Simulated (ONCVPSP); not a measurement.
# How the scale of all radii shapes an ONCV potential for Fm, part 2 of 3

Aim: generate and test one potential in full, then change the scale of all radii and see what happens to hardness, ghosts and transferability.

ONCVPSP 4.0.1; first potential PBEsol, scalar-relativistic. The steps go on from the part before.

**4. Scattering by logarithmic derivatives**

Taken from the files of the generation run. The phase is arctan(r·R′/R) of the radial function R, unwrapped, with energies in Ha. A pole is an energy at which the radial function vanishes at the test radius. The pseudo phase is shifted by a multiple of π to meet the all-electron one at the reference energy. Levels narrower than the energy grid can be missing from the poles. Where the grid stepped over a known ghost or core level, its pole and its step of π were put in at the level's energy. The last column is the largest difference on the grid between −0.5 and +0.5 Ha.

```tsv
channel	radius (bohr)	reference (Ha)	poles AE	poles PS	window around the reference with phases within 0.05 rad (Ha)	largest difference near zero (rad)
s	1.95	-0.17	-1.85	-1.85	the whole range	0.000
p	2.93	-0.05	-0.88, 2.01	-3.56, -0.88, 2.00	-3.5 to 3.3	0.000
d	2.88	0.05	0.49, 3.60	-2.39, 0.50, 3.62	-2.4 to 1.5	0.004
f	1.12	-0.22	2.85	2.86	the whole range	0.000
```

Phases (rad) along the scan:

```
E (Ha)    d AE    d PS    f AE    f PS
 -3.98   1.428   4.569   0.970   0.970
 -3.50   1.417   4.558   0.875   0.874
 -3.02   1.403   4.543   0.737   0.737
 -2.54   1.384   4.519   0.530   0.529
 -2.06   1.357   1.360   0.218   0.217
 -1.58   1.315   1.317  -0.195  -0.195
 -1.10   1.238   1.239  -0.604  -0.604
 -0.62   1.019   1.022  -0.910  -0.910
 -0.14  -0.517  -0.516  -1.114  -1.114
  0.34  -1.485  -1.484  -1.251  -1.251
  0.82  -1.713  -1.709  -1.348  -1.348
  1.30  -2.051  -2.030  -1.420  -1.420
  1.78  -3.812  -3.760  -1.477  -1.476
  2.26  -4.458  -4.454  -1.523  -1.522
  2.74  -4.601  -4.601  -1.563  -1.562
  3.22  -4.671  -4.671  -1.598  -1.597
  3.70  -4.722  -4.721  -1.630  -1.629
  4.18  -4.771  -4.766  -1.661  -1.659
  4.66  -4.837  -4.821  -1.692  -1.689
```

**5. Convergence and ghost test**

Read off the output, the cutoffs (Ha) at which the residual kinetic energy of the hardest occupied pseudo-wave falls to 1 and 0.1 mHa per electron: 83 Ha and 94 Ha.

The program's own ghost test: GHOST(-) flagged for s at -300.5 eV, p at -96.9 eV, d at -65.0 eV; no localised positive-energy state flagged.

Cutoff (Ha) at which the first wave of each channel reaches a given error (Ha per electron):

```
  error     s    p     d      f
1.0e-02   9.8  5.1   2.7   69.6
3.2e-03  11.4  6.0   3.5   76.9
1.0e-03  12.8  6.7   4.3   83.2
3.2e-04  14.0  7.3   5.4   88.6
1.0e-04  15.5  8.1   9.4   93.8
3.2e-05  28.9  8.7  15.3  100.5
1.0e-05  45.5  9.4  17.7  164.5
```

**6. Variant: scale of all radii = 1.11**

Fm.dat

```
# ATOM AND REFERENCE CONFIGURATION
# atsym  z   nc   nv     iexc    psfile
  Fm 100.00   13    5  -116133      upf
#
#   n    l    f
    1    0    2.00
    2    0    2.00
    2    1    6.00
    3    0    2.00
    3    1    6.00
    3    2   10.00
    4    0    2.00
    4    1    6.00
    4    2   10.00
    4    3   14.00
    5    0    2.00
    5    1    6.00
    5    2   10.00
    5    3   12.00
    6    0    2.00
    6    1    6.00
    7    0    1.50
    7    1    0.50
#
# PSEUDOPOTENTIAL AND OPTIMIZATION
# lmax
    3
#
#   l,   rc,      ep,       ncon, nbas, qcut
    0    2.12    0.00    4    8    5.60
    1    3.20    0.00    5    9    5.50
    2    3.14    0.10    3    6    3.10
    3    1.22    0.00    5   10   14.10
#
# LOCAL POTENTIAL
# lloc, lpopt,  rc(5),   dvloc0
    4    5    1.12    0.00
#
# VANDERBILT-KLEINMAN-BYLANDER PROJECTORs
# l, nproj, debl
    0    2    2.70
    1    2    1.10
    2    2    3.00
    3    1    2.00
#
# MODEL CORE CHARGE
# icmod, fcfact, rcfact
    0    0.00    0.00
#
# LOG DERIVATIVE ANALYSIS
# epsh1, epsh2, depsh
   -4.00    5.00    0.02
#
# OUTPUT GRID
# rlmax, drl
    6.00    0.01
#
# TEST CONFIGURATIONS
# ncnf
    4
# nvcnf
#   n    l    f
    5
    5    3   12.00
    6    0    2.00
    6    1    6.00
    7    0    2.00
    7    1    0.00
#
    5
    5    3   12.00
    6    0    2.00
    6    1    6.00
    7    0    1.00
    7    1    0.00
#
    5
    5    3   12.00
    6    0    2.00
    6    1    6.00
    7    0    0.00
    7    1    0.00
#
    5
    5    3   10.00
    6    0    2.00
    6    1    6.00
    7    0    0.00
    7    1    0.00
#
```

On the command line:

```console
$ oncvpsp.x < Fm.dat > Fm.out
```

The output, Fm.out (without the consistency checks and plot data):

```text
ONCVPSP  (Optimized Norm-Conservinng Vanderbilt PSeudopotential)
scalar-relativistic version 4.0.1

[... all-electron levels as in step 2 ...]

Begin loop to  construct optimized pseudo wave functions
and semi-local pseudopoentials for all angular momenta

Calculating optimized projector #   1

 for l=   0

    Fraction of norm inside rc  0.970698
    Optimizing pswf for qcut=   5.60 a_B^-1,  ecut=  15.68 Ha
    Residual kinetic energy error=  7.31D-06 Ha

    Energy error per electron        Cutoff
         Ha          eV             Ha
         0.01000     0.27211        8.00
         0.00100     0.02721       11.11
         0.00010     0.00272       13.40
         0.00001     0.00027       15.69

Calculating optimized projector #   2

 for l=   0

    Fraction of norm inside rc  0.074048
    Optimizing pswf for qcut=   5.60 a_B^-1,  ecut=  15.68 Ha
    Residual kinetic energy error=  1.03D-05 Ha

    Energy error per electron        Cutoff
         Ha          eV             Ha
         0.01000     0.27211        4.29
         0.00100     0.02721       10.45
         0.00010     0.00272       13.32
         0.00001     0.00027       16.53

Calculating optimized projector #   1

 for l=   1

    Fraction of norm inside rc  0.987279
    Optimizing pswf for qcut=   5.49 a_B^-1,  ecut=  15.09 Ha
    Residual kinetic energy error=  1.25D-09 Ha

    Energy error per electron        Cutoff
         Ha          eV             Ha
         0.01000     0.27211        5.28
         0.00100     0.02721        7.00
         0.00010     0.00272        8.52
         0.00001     0.00027        9.88

Calculating optimized projector #   2

 for l=   1

    Fraction of norm inside rc  0.066773
    Optimizing pswf for qcut=   5.49 a_B^-1,  ecut=  15.09 Ha
    Residual kinetic energy error=  2.30D-09 Ha

    Energy error per electron        Cutoff
         Ha          eV             Ha
         0.01000     0.27211        3.04
         0.00100     0.02721        4.92
         0.00010     0.00272        6.43
         0.00001     0.00027        7.67

WARNING wellstate: localized bound state found for n= 6 l= 2
WARNING this state with energy -0.04348048
WARNING will be used for the first projector

   Wellstate for l =  2  n = 10
     eigenvalue =   2.9565
     asymptotic potential =   3.4565
     half-point radius =  5.9605

Calculating optimized projector #   1

 for l=   2

    Fraction of norm inside rc  0.455387
    Optimizing pswf for qcut=   3.10 a_B^-1,  ecut=   4.81 Ha
    Residual kinetic energy error=  6.12D-04 Ha

    Energy error per electron        Cutoff
         Ha          eV             Ha
         0.01000     0.27211        3.30
         0.00100     0.02721        4.65
         0.00010     0.00272       11.56
         0.00001     0.00027       20.17

Calculating optimized projector #   2

 for l=   2

    Fraction of norm inside rc  0.152529
    Optimizing pswf for qcut=   3.10 a_B^-1,  ecut=   4.81 Ha
    Residual kinetic energy error=  9.93D-02 Ha

    Energy error per electron        Cutoff
         Ha          eV             Ha
         0.01000     0.27211        6.02
         0.00100     0.02721       16.96
         0.00010     0.00272       25.57
         0.00001     0.00027       50.17

Calculating optimized projector #   1

 for l=   3

    Fraction of norm inside rc  0.669503
    Optimizing pswf for qcut=  14.08 a_B^-1,  ecut=  99.19 Ha
    Residual kinetic energy error=  4.29D-06 Ha

    Energy error per electron        Cutoff
         Ha          eV             Ha
         0.01000     0.27211       65.59
         0.00100     0.02721       78.18
         0.00010     0.00272       87.78
         0.00001     0.00027       95.95

Construct Vanderbilt / Kleinmman-Bylander projectors

B matrix Hermiticity error, ll=   0
   1   2    2.4463E-04

  Orthonormal projector coefficients  1.5758E+01  1.6174E+00

B matrix Hermiticity error, ll=   1
   1   2    4.5949E-05

  Orthonormal projector coefficients  1.0108E+01  5.9349E-01

B matrix Hermiticity error, ll=   2
   1   2   -8.7515E-05

  Orthonormal projector coefficients  5.4988E+00 -1.5801E+00

Pseudoatom total energy -163.466523

Diagnostic tests using Vanderbilt-Kleinman-Bylander pseudopotentials
  1 or more projectors used as specified by nproj input data

   l    rcore       rmatch      e in        delta e   norm test  slope test

   0   2.1320345   2.1967677  -2.2487945   0.0000026   1.0002320   1.0002199
   0   2.1320345   2.1967677  -0.1726566   0.0000016   1.0000269   1.0000211

   1   3.2022624   3.2994900  -0.9550916  -0.0000010   1.0000688   1.0000622
   1   3.2022624   3.2994900  -0.0463687   0.0000003   1.0000091   1.0000052

   2   3.1453065   3.2408048  -0.0434805  -0.0000198   0.9999401   0.9993119
   2   3.1453065   3.2408048   2.9565195   0.0000434   0.9999432   0.9999432

   3   1.2223118   1.2594239  -0.2208400   0.0000214   1.0000092   0.9999920

 Testing for bound ghosts
   n   l    E NL Schr. Eq   E Basis Diag.   E Cutoff

       0                       -5.653527     58.34  WARNING - GHOST(-)
   1   0       -2.248792       -2.248790     58.34
   2   0       -0.172655       -0.147126     58.34

   2   1       -0.955093       -0.955081     38.85
       1                       -0.481509     38.85  WARNING - GHOST(-)
   3   1       -0.046368       -0.031599     38.85

   3   2       -0.043500       -0.039937     18.54

   4   3       -0.220819       -0.215015    330.32

 Testing for highly-localized positive-energy ghosts
       l    <radius>/rc     E Basis Diag.   E Cutoff

       2        0.681121        0.892816     18.54  WARNING - GHOST(+)

Test configuration 0

   n   l     f        eae           eps        diff
   1   0  2.0000-5253.31408423
   2   0  2.0000-1015.06904134
   2   1  6.0000 -813.69207039
   3   0  2.0000 -262.87838248
   3   1  6.0000 -208.11472901
   3   2 10.0000 -167.08987028
   4   0  2.0000  -70.08169715
   4   1  6.0000  -52.28590568
   4   2 10.0000  -36.66022857
   4   3 14.0000  -20.85229795
   5   0  2.0000  -16.10653704
   5   1  6.0000  -10.40065772
   5   2 10.0000   -5.05086789
   5   3 12.0000   -0.22083999   -0.22081858    2.14D-05
   6   0  2.0000   -2.24879448   -2.24879186    2.63D-06
   6   1  6.0000   -0.95509157   -0.95509262   -1.05D-06
   7   0  1.5000   -0.17265657   -0.17265501    1.56D-06
   7   1  0.5000   -0.04636873   -0.04636839    3.42D-07

    Total energies and differences
      AE_ref= -3.47255181D+04  AE_tst= -3.47255181D+04  dif=  0.00D+00
      PS_ref= -1.63466523D+02  PS_tst= -1.63466523D+02  dif= -1.42D-13
      PSP excitation error=  1.42D-13

Test configuration 1

   n   l     f        eae           eps        diff
   1   0  2.0000-5253.27692646
   2   0  2.0000-1015.03217612
   2   1  6.0000 -813.65521090
   3   0  2.0000 -262.84175949
   3   1  6.0000 -208.07810883
   3   2 10.0000 -167.05324286
   4   0  2.0000  -70.04500724
   4   1  6.0000  -52.24920693
   4   2 10.0000  -36.62353116
   4   3 14.0000  -20.81563018
   5   0  2.0000  -16.06977744
   5   1  6.0000  -10.36382276
   5   2 10.0000   -5.01389507
   5   3 12.0000   -0.18358361   -0.18349091    9.27D-05
   6   0  2.0000   -2.21080198   -2.21094466   -1.43D-04
   6   1  6.0000   -0.91736314   -0.91753426   -1.71D-04
   7   0  2.0000   -0.14980045   -0.14980136   -9.14D-07

    Total energies and differences
      AE_ref= -3.47255181D+04  AE_tst= -3.47255797D+04  dif= -6.16D-02
      PS_ref= -1.63466523D+02  PS_tst= -1.63528191D+02  dif= -6.17D-02
      PSP excitation error=  5.20D-05

Test configuration 2

   n   l     f        eae           eps        diff
   1   0  2.0000-5253.52854785
   2   0  2.0000-1015.28289041
   2   1  6.0000 -813.90593203
   3   0  2.0000 -263.09168333
   3   1  6.0000 -208.32802530
   3   2 10.0000 -167.30317961
   4   0  2.0000  -70.29505273
   4   1  6.0000  -52.49927338
   4   2 10.0000  -36.87359090
   4   3 14.0000  -21.06560459
   5   0  2.0000  -16.31993579
   5   1  6.0000  -10.61418121
   5   2 10.0000   -5.26461542
   5   3 12.0000   -0.43491956   -0.43506486   -1.45D-04
   6   0  2.0000   -2.46384262   -2.46370318    1.39D-04
   6   1  6.0000   -1.16980109   -1.16965509    1.46D-04
   7   0  1.0000   -0.35123301   -0.35121427    1.87D-05

    Total energies and differences
      AE_ref= -3.47255181D+04  AE_tst= -3.47253315D+04  dif=  1.87D-01
      PS_ref= -1.63466523D+02  PS_tst= -1.63279741D+02  dif=  1.87D-01
      PSP excitation error= -1.34D-04

Test configuration 3

   n   l     f        eae           eps        diff
   1   0  2.0000-5253.81914445
   2   0  2.0000-1015.57198902
   2   1  6.0000 -814.19503552
   3   0  2.0000 -263.37950780
   3   1  6.0000 -208.61583635
   3   2 10.0000 -167.59102340
   4   0  2.0000  -70.58306208
   4   1  6.0000  -52.78731188
   4   2 10.0000  -37.16161629
   4   3 14.0000  -21.35349426
   5   0  2.0000  -16.60807488
   5   1  6.0000  -10.90261050
   5   2 10.0000   -5.55355990
   5   3 12.0000   -0.72425154   -0.72476776   -5.16D-04
   6   0  2.0000   -2.75575195   -2.75519004    5.62D-04
   6   1  6.0000   -1.45924758   -1.45858963    6.58D-04

    Total energies and differences
      AE_ref= -3.47255181D+04  AE_tst= -3.47248707D+04  dif=  6.47D-01
      PS_ref= -1.63466523D+02  PS_tst= -1.62818699D+02  dif=  6.48D-01
      PSP excitation error= -4.24D-04

Test configuration 4

psatom: WARNING lschvkbb convergence error n,l,iter=   3   1   3
ea(ii),et,emin,emax -4.636839E-02 -5.100523E-02 -5.100523E-02 -5.100523E-02
run_config: WARNING for fully non-local PS atom, stg. 1
 WARNING no output for configuration 5
```

Wall time 6.6 s (1 thread, shared host).

The projector energies used in the d channel were -0.043, 2.957 Ha; the program set a typed value aside.

1 test gave no usable energy difference (5f10 6s2 6p6 7s0 7p0).

Energies count from the reference configuration 5f12 6s2 6p6 7s1.5 7p0.5; the error is all-electron less pseudo.

```csv
valence configuration,charge,ΔE all-electron (eV),error AE − PS (meV)
5f12 6s2 6p6 7s2 7p0,0,-1.677,+1.4
5f12 6s2 6p6 7s1 7p0,+1,5.079,-3.6
5f12 6s2 6p6 7s0 7p0,+2,17.617,-12
```

Compared with the first run, the loose cutoff goes from 83 Ha to 78 Ha, the largest error in the tests that it solved is -12 meV (5f12 6s2 6p6 7s0 7p0) and a bound ghost remains (s, p).

(Part 2 of 3 ends here.)
